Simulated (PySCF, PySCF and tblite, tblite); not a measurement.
**C3H9BO3: a scan of pyramidal angle**

Aim: follow energy and NMR parameters of C3H9BO3 (`[BH3-][O+](C)COC=O`) along pyramidal angle.

Computed with tblite 0.8.0 (tight binding) and PySCF 2.14.0 (DFT, with response routines of our own); each step states its level. Atoms count from 0 throughout.

## (1) The molecule as given

16 atoms, charge 0, multiplicity 1; geometry from: force field or distance geometry start.

Bonds of the start (Å): B0–H7 1.19, B0–H8 1.20, B0–H9 1.20, B0–O1 1.49, C2–H10 1.10, C2–H11 1.12, C2–H12 1.12, C3–H13 1.12, C3–H14 1.11, C3–O4 1.43, C5–H15 1.09, C5–O6 1.26, O1–C2 1.44, O1–C3 1.43, O4–C5 1.40.

## (2) GFN2-xTB relaxation, start minimum

Job settings and geometry (Å):

```
{"job": {"xc": "GFN2-xTB", "basis": "xTB", "kind": "relax"}, "charge": 0, "multiplicity": 1}
B     -1.630600     0.734700    -0.552500
O     -0.358700     0.329400     0.099500
C     -0.646300    -0.287300     1.365400
C      0.323600    -0.609200    -0.732900
O      1.633300    -0.877600    -0.212400
C      2.620900     0.105400    -0.145500
O      2.406900     1.287900    -0.534500
H     -1.403500     1.304400    -1.574800
H     -2.225300     1.508400     0.139900
H     -2.348800    -0.203800    -0.768600
H      0.276800    -0.575900     1.887200
H     -1.164300     0.437900     2.042300
H     -1.302800    -1.190300     1.272500
H     -0.220400    -1.586600    -0.802600
H      0.436600    -0.218400    -1.762100
H      3.594900    -0.149900     0.267800
```

Command:

```
$ OMP_NUM_THREADS=1 python ens_run.py task.json out
```

This one command runs the whole study; its stages follow in the order run.

The log of the run:

```text
step      E/eV     max force
  0    -663.98370    5.412
  1    -664.22197    6.701
  2    -664.50006    1.103
  3    -664.57434    0.828
  4    -664.66983    0.416
  5    -664.68751    0.370
  6    -664.70209    0.237
  7    -664.70902    0.177
  8    -664.71427    0.188
  9    -664.71704    0.148
 10    -664.71881    0.097
 11    -664.71988    0.093
 12    -664.72089    0.099
 13    -664.72210    0.102
 14    -664.72378    0.119
 15    -664.72585    0.132
 16    -664.72775    0.109
 17    -664.72895    0.085
 18    -664.72961    0.067
 19    -664.73015    0.070
 20    -664.73075    0.065
 21    -664.73127    0.056
 22    -664.73166    0.054
 23    -664.73201    0.052
 24    -664.73245    0.061
 25    -664.73301    0.079
 26    -664.73376    0.082
 27    -664.73478    0.077
 28    -664.73618    0.105
 29    -664.73797    0.123
 30    -664.73983    0.114
 31    -664.74133    0.093
 32    -664.74244    0.078
 33    -664.74338    0.092
 34    -664.74429    0.084
 35    -664.74498    0.153
 36    -664.74400    0.450
 37    -664.74605    0.060
 38    -664.74646    0.048
 39    -664.74762    0.063
 40    -664.74795    0.053
 41    -664.74878    0.056
 42    -664.74923    0.050
 43    -664.74984    0.073
 44    -664.75041    0.080
 45    -664.75097    0.065
 46    -664.75131    0.093
 47    -664.75146    0.090
 48    -664.75171    0.033
 49    -664.75191    0.039
 50    -664.75211    0.038
 51    -664.75232    0.039
 52    -664.75246    0.030
 53    -664.75255    0.019
 54    -664.75262    0.022
 55    -664.75270    0.026
 56    -664.75280    0.030
 57    -664.75294    0.036
 58    -664.75315    0.050
 59    -664.75346    0.061
 60    -664.75381    0.054
 61    -664.75408    0.035
 62    -664.75422    0.059
 63    -664.75429    0.048
 64    -664.75442    0.034
 65    -664.75461    0.049
 66    -664.75481    0.050
 67    -664.75501    0.044
 68    -664.75521    0.045
 69    -664.75536    0.031
 70    -664.75547    0.021
 71    -664.75553    0.019
 72    -664.75559    0.015
 73    -664.75563    0.014
 74    -664.75566    0.014
 75    -664.75569    0.013
 76    -664.75572    0.016
 77    -664.75576    0.013
 78    -664.75580    0.012
 79    -664.75582    0.010
 80    -664.75584    0.011
 81    -664.75588    0.014
 82    -664.75592    0.015
 83    -664.75597    0.012
 84    -664.75600    0.015
 85    -664.75603    0.017
 86    -664.75607    0.014
 87    -664.75611    0.013
 88    -664.75613    0.009
 89    -664.75615    0.007
 90    -664.75616    0.005
 91    -664.75616    0.005
 92    -664.75616    0.006
 93    -664.75617    0.008
 94    -664.75617    0.008
 95    -664.75617    0.007
 96    -664.75618    0.004
 97    -664.75618    0.004
 98    -664.75618    0.005
 99    -664.75619    0.006
100    -664.75620    0.009
101    -664.75621    0.009
102    -664.75622    0.009
103    -664.75623    0.005
104    -664.75624    0.009
105    -664.75624    0.006
106    -664.75625    0.009
107    -664.75625    0.005
108    -664.75625    0.006
109    -664.75626    0.006
110    -664.75626    0.006
111    -664.75626    0.006
112    -664.75627    0.004
113    -664.75627    0.005
114    -664.75627    0.006
115    -664.75628    0.009
116    -664.75629    0.010
117    -664.75630    0.010
118    -664.75630    0.008
119    -664.75631    0.004
120    -664.75631    0.004
121    -664.75631    0.004
122    -664.75631    0.002
```

The energy fell by 0.773 eV, and the atoms moved 0.30 Å (root mean square).

## (3) Relaxed scan, pyramidal angle

Job settings and geometry (Å):

```
{"job": {"xc": "GFN2-xTB", "basis": "xTB", "coordinate": [["t", [3, 0, 2, 1], 0.3333333333333333], ["t", [0, 2, 3, 1], 0.3333333333333333], ["t", [2, 3, 0, 1], 0.3333333333333333]], "kind": "drive"}, "charge": 0, "multiplicity": 1}
B     -1.799651     0.760782    -0.606603
O     -0.416434     0.312331     0.242555
C     -0.749643    -0.353674     1.455183
C      0.413402    -0.452182    -0.583870
O      1.665034    -0.674965     0.046506
C      2.701489     0.072781    -0.347922
O      2.701921     0.884552    -1.215613
H     -1.381397     1.384425    -1.519383
H     -2.408430     1.398124     0.179634
H     -2.317751    -0.265111    -0.915600
H      0.162664    -0.631458     1.986291
H     -1.330129     0.349700     2.046922
H     -1.353468    -1.243300     1.254828
H     -0.022379    -1.440297    -0.787965
H      0.553571     0.115377    -1.509922
H      3.573602    -0.208141     0.263547
```

The log of the run:

```text
point  coordinate     E/eV
  0     32.600     -664.75626
  1     39.500     -664.69224
```

## (4) Relaxed scan, pyramidal angle

job is that of step 3.

The log of the run:

```text
point  coordinate     E/eV
  0     23.900     -664.71014
  1     12.300     -664.61448
  2     -0.000     -664.57199
  3    -12.400     -664.64188
  4    -23.600     -664.72993
  5    -31.900     -664.74445
  6    -38.700     -664.64220
```

The highest point is number 2, 3.2 kcal/mol above the first.

## (5) Shieldings, coordinate held at -38.7: BP86/pcSseg-1

Job settings and geometry (Å):

```
{"job": {"kind": "nmr", "xc": "BP86", "basis": "pcSseg-1", "every": 1, "pop": false}, "charge": 0, "multiplicity": 1}
B     -1.145725     1.104959    -0.437083
O     -0.924209    -0.610015    -0.143912
C     -1.081187    -0.756743     1.271589
C      0.399572    -0.928651    -0.499510
O      1.364961    -0.184690     0.208366
C      2.193713     0.590820    -0.498674
O      2.288649     0.631948    -1.682576
H     -0.860640     1.220202    -1.577440
H     -0.428084     1.672628     0.314365
H     -2.296534     1.236064    -0.206532
H     -0.381193    -0.124979     1.815271
H     -2.098787    -0.451933     1.502860
H     -0.932836    -1.806254     1.544156
H      0.579102    -1.993307    -0.276832
H      0.502086    -0.736268    -1.574831
H      2.811661     1.160782     0.211791
```

The log of the run:

```text
coarse grid: 13184 points
cycle   1  E = -369.8731080854  dE =  8.711e-01  |g| = 1.004e+00  |ddm| = 3.344e+00
cycle   2  E = -368.9896538985  dE =  8.835e-01  |g| = 2.284e+00  |ddm| = 2.285e+00
cycle   3  E = -370.0041466505  dE = -1.014e+00  |g| = 5.737e-01  |ddm| = 1.915e+00
cycle   4  E = -370.0646008702  dE = -6.045e-02  |g| = 1.785e-01  |ddm| = 4.335e-01
cycle   5  E = -370.0694145361  dE = -4.814e-03  |g| = 5.589e-02  |ddm| = 1.221e-01
cycle   6  E = -370.0701223368  dE = -7.078e-04  |g| = 1.619e-02  |ddm| = 5.431e-02
cycle   7  E = -370.0701734560  dE = -5.112e-05  |g| = 6.607e-03  |ddm| = 1.326e-02
cycle   8  E = -370.0701812998  dE = -7.844e-06  |g| = 1.612e-03  |ddm| = 4.229e-03
final grid: 126808 points
cycle   9  E = -370.1737938391  dE = -3.969e-05  |g| = 1.879e-02  |ddm| = 3.247e-02
cycle  10  E = -370.1735765495  dE =  2.173e-04  |g| = 3.999e-02  |ddm| = 2.905e-02
cycle  11  E = -370.1738485116  dE = -2.720e-04  |g| = 5.771e-03  |ddm| = 2.170e-02
cycle  12  E = -370.1738548728  dE = -6.361e-06  |g| = 1.342e-03  |ddm| = 3.920e-03
cycle  13  E = -370.1738551550  dE = -2.823e-07  |g| = 3.355e-04  |ddm| = 1.145e-03
cycle  14  E = -370.1738551786  dE = -2.352e-08  |g| = 1.283e-04  |ddm| = 3.025e-04
cycle  15  E = -370.1738551815  dE = -2.975e-09  |g| = 2.885e-05  |ddm| = 8.308e-05
cycle  16  E = -370.1738551817  dE = -1.392e-10  |g| = 9.036e-06  |ddm| = 2.225e-05
converged SCF energy = -370.1738551817

GIAO shielding tensors (ppm)
atom      isotropic    diamagn.    paramagn.     s11        s22        s33       span
  0 B       86.164     194.944    -108.780     48.001     62.528    147.963     99.962
  1 O      270.459     396.134    -125.675    234.922    265.417    311.037     76.115
  2 C      114.369     248.700    -134.331     73.798     91.087    178.223    104.425
  3 C       88.426     247.549    -159.123     60.147     78.226    126.905     66.758
  4 O      105.082     402.135    -297.053    -61.256    153.285    223.216    284.472
  5 C       23.061     246.461    -223.400    -82.532     67.236     84.481    167.013
  6 O     -100.937     400.935    -501.872   -379.095   -221.416    297.700    676.796
  7 H       28.355      32.937      -4.582     24.513     26.863     33.687      9.174
  8 H       28.084      34.093      -6.009     22.693     27.470     34.088     11.394
  9 H       28.038      32.195      -4.156     24.733     26.103     33.279      8.546
 10 H       27.414      31.469      -4.055     24.018     26.412     31.813      7.795
 11 H       27.527      29.691      -2.164     23.896     25.853     32.833      8.936
 12 H       28.364      29.546      -1.182     24.653     25.579     34.859     10.206
 13 H       26.889      30.128      -3.240     22.125     26.719     31.822      9.698
 14 H       24.678      31.657      -6.979     20.570     24.722     28.743      8.173
 15 H       23.510      26.903      -3.393     19.146     23.854     27.530      8.384
```

Wall time 27 s (1 thread of Intel Xeon Platinum 8488C, shared host); peak memory 0.62 GiB.

In short: HOMO -7.06 eV, LUMO -1.60 eV; dipole 4.98 D.

## (6) Shieldings, coordinate held at -0: BP86/pcSseg-1

Job settings and geometry (Å):

```
{"job": {"kind": "nmr", "xc": "BP86", "basis": "pcSseg-1", "every": 1, "pop": false}, "charge": 0, "multiplicity": 1}
B     -1.519528     1.091475    -0.565879
O     -0.630764    -0.165557     0.157831
C     -0.947124    -0.652302     1.449687
C      0.437828    -0.773806    -0.467942
O      1.665110    -0.389645     0.154177
C      2.512345     0.361773    -0.552295
O      2.402796     0.675411    -1.693779
H     -0.759023     1.550490    -1.343683
H     -1.779705     1.803698     0.341246
H     -2.447801     0.533974    -1.045479
H     -0.102379    -0.518830     2.130776
H     -1.798991    -0.075416     1.798590
H     -1.214062    -1.713434     1.400950
H      0.374658    -1.869992    -0.386303
H      0.444046    -0.449515    -1.514435
H      3.360851     0.622019     0.100253
```

The log of the run:

```text
coarse grid: 13184 points
cycle   1  E = -369.8709559169  dE =  8.805e-01  |g| = 1.020e+00  |ddm| = 3.325e+00
cycle   2  E = -368.9727850649  dE =  8.982e-01  |g| = 2.309e+00  |ddm| = 2.296e+00
cycle   3  E = -370.0043120844  dE = -1.032e+00  |g| = 5.897e-01  |ddm| = 1.922e+00
cycle   4  E = -370.0684345590  dE = -6.412e-02  |g| = 1.760e-01  |ddm| = 4.386e-01
cycle   5  E = -370.0731093963  dE = -4.675e-03  |g| = 5.633e-02  |ddm| = 1.190e-01
cycle   6  E = -370.0738435256  dE = -7.341e-04  |g| = 1.608e-02  |ddm| = 5.292e-02
cycle   7  E = -370.0738901479  dE = -4.662e-05  |g| = 7.301e-03  |ddm| = 1.344e-02
cycle   8  E = -370.0738995340  dE = -9.386e-06  |g| = 1.318e-03  |ddm| = 4.307e-03
final grid: 126808 points
cycle   9  E = -370.1779773874  dE = -4.374e-05  |g| = 1.549e-02  |ddm| = 2.968e-02
cycle  10  E = -370.1778619635  dE =  1.154e-04  |g| = 3.018e-02  |ddm| = 2.216e-02
cycle  11  E = -370.1780142786  dE = -1.523e-04  |g| = 4.713e-03  |ddm| = 1.601e-02
cycle  12  E = -370.1780186334  dE = -4.355e-06  |g| = 1.262e-03  |ddm| = 3.254e-03
cycle  13  E = -370.1780188828  dE = -2.493e-07  |g| = 2.309e-04  |ddm| = 1.017e-03
cycle  14  E = -370.1780188909  dE = -8.130e-09  |g| = 7.164e-05  |ddm| = 2.403e-04
cycle  15  E = -370.1780188920  dE = -1.046e-09  |g| = 2.072e-05  |ddm| = 5.739e-05
cycle  16  E = -370.1780188970  dE = -5.050e-09  |g| = 9.270e-06  |ddm| = 1.440e-05
cycle  17  E = -370.1780188920  dE =  4.975e-09  |g| = 9.596e-07  |ddm| = 5.970e-06
cycle  18  E = -370.1780188920  dE = -3.411e-13  |g| = 2.822e-07  |ddm| = 1.008e-06
converged SCF energy = -370.1780188920

GIAO shielding tensors (ppm)
atom      isotropic    diamagn.    paramagn.     s11        s22        s33       span
  0 B       86.707     192.420    -105.713     43.813     63.971    152.338    108.526
  1 O      285.573     401.536    -115.963    240.564    263.065    353.091    112.527
  2 C      115.982     246.969    -130.987     71.498     95.421    181.027    109.529
  3 C       87.954     247.824    -159.870     58.350     76.501    129.011     70.660
  4 O       92.917     401.641    -308.724    -86.790    144.325    221.215    308.005
  5 C       23.239     245.800    -222.561    -81.440     67.655     83.503    164.943
  6 O      -97.439     401.949    -499.389   -375.694   -214.608    297.984    673.678
  7 H       28.014      32.817      -4.803     24.588     25.458     33.996      9.408
  8 H       28.083      32.461      -4.378     23.923     26.302     34.023     10.100
  9 H       27.615      31.704      -4.088     23.201     26.037     33.609     10.408
 10 H       27.412      30.636      -3.223     23.271     25.707     33.259      9.988
 11 H       27.571      29.770      -2.198     23.779     26.170     32.764      8.985
 12 H       28.154      29.578      -1.424     24.862     25.559     34.040      9.177
 13 H       27.056      30.755      -3.699     22.703     27.172     31.292      8.589
 14 H       24.448      32.122      -7.674     20.791     24.629     27.924      7.133
 15 H       23.510      26.043      -2.533     19.068     23.766     27.697      8.629
```

Run time: 29 s. Hardware: 1 thread of Intel Xeon Platinum 8488C, shared host; peak memory 0.63 GiB.

Key values: HOMO -6.62 eV, LUMO -1.61 eV; dipole 5.61 D.

## (7) Shieldings, coordinate held at 39.5: BP86/pcSseg-1

Job settings and geometry (Å):

```
{"job": {"kind": "nmr", "xc": "BP86", "basis": "pcSseg-1", "every": 1, "pop": false}, "charge": 0, "multiplicity": 1}
B     -1.809341     0.713491    -0.605800
O     -0.354980     0.434446     0.284666
C     -0.738788    -0.312935     1.441351
C      0.405511    -0.380174    -0.569674
O      1.656435    -0.687880     0.029181
C      2.718070     0.030901    -0.349767
O      2.738975     0.888031    -1.172740
H     -1.449504     1.345848    -1.536324
H     -2.481301     1.311137     0.157961
H     -2.214536    -0.368867    -0.879665
H      0.154298    -0.650065     1.972584
H     -1.316383     0.357236     2.073828
H     -1.355395    -1.168936     1.162033
H     -0.095238    -1.335214    -0.766875
H      0.565691     0.180969    -1.496069
H      3.588677    -0.322500     0.224931
```

The log of the run:

```text
coarse grid: 13184 points
cycle   1  E = -369.8750693356  dE =  8.684e-01  |g| = 1.010e+00  |ddm| = 3.337e+00
cycle   2  E = -368.9740585192  dE =  9.010e-01  |g| = 2.303e+00  |ddm| = 2.285e+00
cycle   3  E = -370.0071492325  dE = -1.033e+00  |g| = 5.793e-01  |ddm| = 1.913e+00
cycle   4  E = -370.0684934762  dE = -6.134e-02  |g| = 1.804e-01  |ddm| = 4.284e-01
cycle   5  E = -370.0734081743  dE = -4.915e-03  |g| = 5.648e-02  |ddm| = 1.258e-01
cycle   6  E = -370.0741614215  dE = -7.532e-04  |g| = 1.412e-02  |ddm| = 5.424e-02
cycle   7  E = -370.0742059953  dE = -4.457e-05  |g| = 5.126e-03  |ddm| = 1.231e-02
cycle   8  E = -370.0742107348  dE = -4.740e-06  |g| = 1.495e-03  |ddm| = 3.373e-03
final grid: 126808 points
cycle   9  E = -370.1782625111  dE = -4.155e-05  |g| = 1.749e-02  |ddm| = 3.204e-02
cycle  10  E = -370.1780884354  dE =  1.741e-04  |g| = 3.617e-02  |ddm| = 2.663e-02
cycle  11  E = -370.1783119775  dE = -2.235e-04  |g| = 4.862e-03  |ddm| = 1.926e-02
cycle  12  E = -370.1783164718  dE = -4.494e-06  |g| = 1.423e-03  |ddm| = 3.508e-03
cycle  13  E = -370.1783168492  dE = -3.774e-07  |g| = 2.846e-04  |ddm| = 1.114e-03
cycle  14  E = -370.1783168476  dE =  1.579e-09  |g| = 1.128e-04  |ddm| = 2.784e-04
cycle  15  E = -370.1783168498  dE = -2.264e-09  |g| = 3.188e-05  |ddm| = 7.688e-05
cycle  16  E = -370.1783168500  dE = -1.660e-10  |g| = 8.567e-06  |ddm| = 2.113e-05
converged SCF energy = -370.1783168500

GIAO shielding tensors (ppm)
atom      isotropic    diamagn.    paramagn.     s11        s22        s33       span
  0 B       89.455     191.900    -102.444     53.598     63.074    151.694     98.095
  1 O      266.537     397.175    -130.639    211.620    275.082    312.907    101.287
  2 C      113.849     248.622    -134.773     71.375     90.906    179.265    107.890
  3 C       87.912     249.237    -161.325     53.119     78.582    132.034     78.914
  4 O       88.921     401.022    -312.101    -90.195    140.929    216.029    306.224
  5 C       22.683     245.394    -222.711    -81.929     66.825     83.153    165.082
  6 O     -100.852     402.240    -503.092   -376.953   -226.316    300.714    677.667
  7 H       28.141      31.690      -3.548     24.845     25.802     33.777      8.931
  8 H       28.115      31.416      -3.301     24.420     26.227     33.696      9.276
  9 H       28.549      31.995      -3.446     23.826     27.151     34.670     10.843
 10 H       27.509      30.857      -3.348     22.766     26.348     33.414     10.648
 11 H       27.549      29.941      -2.392     24.303     25.272     33.071      8.768
 12 H       28.505      30.737      -2.232     25.189     27.027     33.298      8.110
 13 H       27.425      31.987      -4.562     23.198     28.371     30.705      7.507
 14 H       24.678      32.367      -7.689     20.248     25.542     28.243      7.995
 15 H       23.574      25.550      -1.977     19.029     23.834     27.858      8.830
```

It took 26 s on 1 thread of Intel Xeon Platinum 8488C, shared host; peak memory 0.63 GiB.

Key values: HOMO -7.17 eV, LUMO -1.80 eV; dipole 4.79 D.

## (8) Shieldings, coordinate held at -23.6: BP86/pcSseg-1

Job settings and geometry (Å):

```
{"job": {"kind": "nmr", "xc": "BP86", "basis": "pcSseg-1", "every": 1, "pop": false}, "charge": 0, "multiplicity": 1}
B     -1.251442     1.127913    -0.478362
O     -0.793598    -0.425737    -0.021237
C     -1.099227    -0.771737     1.321766
C      0.440265    -0.871383    -0.475658
O      1.509127    -0.226783     0.203968
C      2.338509     0.529133    -0.520480
O      2.359268     0.620886    -1.705711
H     -1.003989     1.152806    -1.634337
H     -0.600668     1.873634     0.180029
H     -2.407175     1.135060    -0.226738
H     -0.452487    -0.241972     2.025526
H     -2.132567    -0.475614     1.486372
H     -0.988657    -1.850982     1.455115
H      0.539663    -1.951854    -0.292807
H      0.500818    -0.638329    -1.545660
H      3.034401     1.030701     0.169761
```

The log of the run:

```text
coarse grid: 13184 points
cycle   1  E = -369.8768607896  dE =  8.902e-01  |g| = 1.015e+00  |ddm| = 3.335e+00
cycle   2  E = -368.9852508617  dE =  8.916e-01  |g| = 2.297e+00  |ddm| = 2.299e+00
cycle   3  E = -370.0106810785  dE = -1.025e+00  |g| = 5.836e-01  |ddm| = 1.917e+00
cycle   4  E = -370.0735656710  dE = -6.288e-02  |g| = 1.761e-01  |ddm| = 4.353e-01
cycle   5  E = -370.0782038254  dE = -4.638e-03  |g| = 5.725e-02  |ddm| = 1.203e-01
cycle   6  E = -370.0789566264  dE = -7.528e-04  |g| = 1.616e-02  |ddm| = 5.469e-02
cycle   7  E = -370.0790054520  dE = -4.883e-05  |g| = 7.067e-03  |ddm| = 1.334e-02
cycle   8  E = -370.0790142220  dE = -8.770e-06  |g| = 1.425e-03  |ddm| = 4.282e-03
final grid: 126808 points
cycle   9  E = -370.1813413545  dE = -4.087e-05  |g| = 1.657e-02  |ddm| = 2.945e-02
cycle  10  E = -370.1812011826  dE =  1.402e-04  |g| = 3.287e-02  |ddm| = 2.413e-02
cycle  11  E = -370.1813825212  dE = -1.813e-04  |g| = 5.498e-03  |ddm| = 1.768e-02
cycle  12  E = -370.1813883412  dE = -5.820e-06  |g| = 1.265e-03  |ddm| = 3.647e-03
cycle  13  E = -370.1813886354  dE = -2.941e-07  |g| = 2.493e-04  |ddm| = 1.043e-03
cycle  14  E = -370.1813886507  dE = -1.529e-08  |g| = 7.669e-05  |ddm| = 2.470e-04
cycle  15  E = -370.1813886518  dE = -1.106e-09  |g| = 2.349e-05  |ddm| = 5.884e-05
cycle  16  E = -370.1813886519  dE = -8.356e-11  |g| = 9.200e-06  |ddm| = 1.617e-05
converged SCF energy = -370.1813886519

GIAO shielding tensors (ppm)
atom      isotropic    diamagn.    paramagn.     s11        s22        s33       span
  0 B       92.616     194.104    -101.488     55.466     72.151    150.230     94.763
  1 O      273.504     398.293    -124.789    240.164    260.621    319.728     79.564
  2 C      114.887     247.540    -132.653     72.764     91.591    180.307    107.543
  3 C       87.310     247.858    -160.548     58.968     74.689    128.274     69.307
  4 O      102.034     401.929    -299.895    -64.006    148.925    221.183    285.189
  5 C       23.169     246.162    -222.992    -81.814     67.612     83.711    165.525
  6 O      -97.197     401.431    -498.628   -373.234   -216.328    297.971    671.204
  7 H       28.478      32.874      -4.396     24.959     26.623     33.852      8.892
  8 H       28.220      33.427      -5.207     23.658     27.101     33.900     10.242
  9 H       28.356      32.300      -3.944     25.236     26.118     33.713      8.477
 10 H       27.482      30.871      -3.389     24.001     25.801     32.645      8.645
 11 H       27.500      29.557      -2.057     23.767     25.878     32.856      9.089
 12 H       28.254      29.566      -1.311     24.916     25.418     34.429      9.514
 13 H       26.859      30.467      -3.609     22.319     26.840     31.417      9.098
 14 H       24.490      31.962      -7.472     20.580     24.587     28.301      7.720
 15 H       23.505      26.556      -3.052     19.142     23.756     27.616      8.475
```

It took 27 s on 1 thread of Intel Xeon Platinum 8488C, shared host; peak memory 0.6 GiB.

This run: HOMO -6.79 eV, LUMO -1.55 eV; dipole 5.45 D.

[end of part 1 of 4]
